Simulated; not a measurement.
Debugging the interaction energy of a dimer with the counterpoise correction of CH₃I, SMILES CI (unnamed code's Python interface).

The script, `dimer_ch3i.py`:
```python
# -*- coding: utf-8 -*-
from dataclasses import dataclass

import dft as az


@dataclass(frozen=True)
class Settings:
    basis: str = "def2-SVP"
    functional: str = "PBE0"
    dispersion: str = "d4"


opts = Settings()

FIRST = [
    ("C", (-0.0064, -0.1694, 0.1416)),
    ("I", (0.3632, 1.381, -1.2882)),
    ("H", (0.7036, -0.8786, 0.1339)),
    ("H", (-0.0662, 0.3052, 1.1334)),
    ("H", (-0.9943, -0.6383, -0.1205)),
]
SECOND = [
    ("C", (2.8264, -0.3551, 2.5633)),
    ("I", (2.4677, -2.2981, 1.7382)),
    ("H", (2.8912, 0.3571, 1.8592)),
    ("H", (2.0013, -0.1355, 3.2586)),
    ("H", (3.7996, -0.4039, 3.1245)),
]

def energy(atoms, ghosts=()):
    molecule = az.Crystal.molecule()
    for symbol, xyz in atoms:
        molecule = molecule.atom(symbol, xyz)
    calc = (
        molecule.calculation()
        .basis(gaussian=opts.basis)
        .functional(opts.functional, dispersion=opts.dispersion)
    )
    deck = calc.input()
    if ghosts:
        deck = deck.set(az.key.basis.gaussian.ghost_atoms, [{"symbol": s, "position_ang": list(xyz)} for s, xyz in ghosts])
    return az.Session.from_dict(deck).plan().execute().report()["free_energy_ev"]

both = energy(FIRST + SECOND)
alone = energy(FIRST) + energy(SECOND)
ghosted = energy(FIRST, SECOND) + energy(SECOND, FIRST)
print(f"dimer {both:.6f} eV")
print(f"interaction, uncorrected   {(both - alone):8.3f} eV")
print(f"interaction, counterpoise  {(both - ghosted):8.3f} eV")
print(f"basis-set superposition    {(alone - ghosted):8.3f} eV")
```

```console
$ python dimer_ch3i.py
Traceback (most recent call last):
  File "dimer_ch3i.py", line 45, in <module>
    both = energy(FIRST + SECOND)
  File "dimer_ch3i.py", line 43, in energy
    return az.Session.from_dict(deck).plan().execute().report()["free_energy_ev"]
           ~~~~~~~~~~~~~~~~~~~~~~~~~~~~~~~~~~~~~~~~~~~~~~~~~~^^
TypeError: 'dict' object is not callable
```

Why does it end like this?

The fault: report is a dict, not a method. Mended:

```diff
--- before
+++ after
@@ -42,3 +42,3 @@
         deck = deck.set(az.key.basis.gaussian.ghost_atoms, [{"symbol": s, "position_ang": list(xyz)} for s, xyz in ghosts])
-    return az.Session.from_dict(deck).plan().execute().report()["free_energy_ev"]
+    return az.Session.from_dict(deck).plan().execute().report["free_energy_ev"]
```

The mended script runs so:

```console
$ python dimer_ch3i.py
dimer -18369.529817 eV
interaction, uncorrected     -0.042 eV
interaction, counterpoise    -0.030 eV
basis-set superposition       0.012 eV
```

Caveats:
- Total energies depend on the basis set; only differences at equal settings carry meaning.
- The dimer is a generated trial pose of unrelaxed monomers, not a minimum, so the figure is no binding energy, and the basis set is small.
- def2 sets replace the cores of elements past krypton by effective core potentials.
- It ran for 9.4 s on 1 thread of Intel(R) Xeon(R) Platinum 8488C (Sapphire Rapids) (shared host), peak memory 0.32 GiB.

(A comment or docstring line of the script was reworded after the run, the code is as it ran; lines on the test bed's own set-up are left out of the output.)
